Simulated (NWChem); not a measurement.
# C$_{3}$H$_{6}$ClF; SMILES CC(C)(F)Cl

Program: NWChem. Pople sets run with spherical d functions. All runs use the structure optimised with B3LYP/6-31G* (spherical d). Core excitations by TDA in a window of 1s orbitals, non-relativistic and unshifted: absolute energies depend strongly on the exact-exchange share.

For level Cl K edge, PBE0/6-311G**:

| Item | Value |
|---|---|
| first 1s excitation (eV) | 2765.3 |
| first state with f > 0.002 (eV) | 2765.3 |

### Question
How do the values read with level F K edge, PBE0/6-311G** instead?

### Answer
- first 1s excitation (eV) = 672.5
- first state with f > 0.002 (eV) = 672.5
